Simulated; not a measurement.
# Sc2C: other elements on the same sites

Program: an electronic-structure code. Level of theory: DFT PBE, scalar-relativistic, plane waves, PAW. These are calculated values, not measurements.

## (1) The starting structure

The structure is trigonal, space group P-3m1 (No. 164). The conventional cell has a = 3.323 Å, b = 3.323 Å, c = 5.670 Å, α = 90.00°, β = 90.00°, γ = 120.00°. Sc (site symmetry 3m) has 3 C at 2.28 Å as nearest neighbours. C (site symmetry -3m) is surrounded by 6 Sc at 2.28 Å.

As a file:

```cif
data_structure
_symmetry_space_group_name_H-M 'P 1'
_symmetry_Int_Tables_number 1
_cell_length_a 3.3232
_cell_length_b 3.3232
_cell_length_c 5.6703
_cell_angle_alpha 90.000
_cell_angle_beta 90.000
_cell_angle_gamma 120.000
_cell_volume 54.23
loop_
_atom_site_label
_atom_site_type_symbol
_atom_site_fract_x
_atom_site_fract_y
_atom_site_fract_z
_atom_site_occupancy
Sc1 Sc 0.66667 0.33333 0.71669 1
Sc2 Sc 0.33333 0.66667 0.28331 1
C1 C 0.00000 0.00000 0.50000 1
```

It goes back to a database entry, which need not be the stable form.

This cell was relaxed beforehand with the same method: volume 18.08 Å³/atom, gap on the mesh none (metal).

## (2) Swap Sc → Ga

Ga2C starts from the relaxed positions of Sc2C, with all lengths scaled by 0.840 from the atoms' radii.

## (3) A first look on a coarse mesh (Ga2C)

input.yaml reads:

```yaml
crystal:
  lattice:
    - [2.7923197973, 0.0, 0.0]
    - [-1.3961598986, 2.4182198799, 0.0]
    - [0.0, 0.0, 4.7645106478]
  atoms:
    - { symbol: Ga, position: [0.6666666667, 0.3333333333, 0.7166934132] }
    - { symbol: Ga, position: [0.3333333333, 0.6666666667, 0.2833065868] }
    - { symbol: C, position: [0.0, 0.0, 0.5] }
basis:
  ecutwfc: 420
kpoints:
  mp_grid: { grid: [9, 9, 4] }
hamiltonian:
  xc: pbe
scf:
  occupations: { method: gaussian, width: 0.1 }
output:
  forces: true
  stress: true
  eigenvalues: true
```

Q: Estimate wall time and peak memory on 1 thread of an x86-64 CPU, shared host.

About 1.2 s, with a peak of 0.37 GiB.
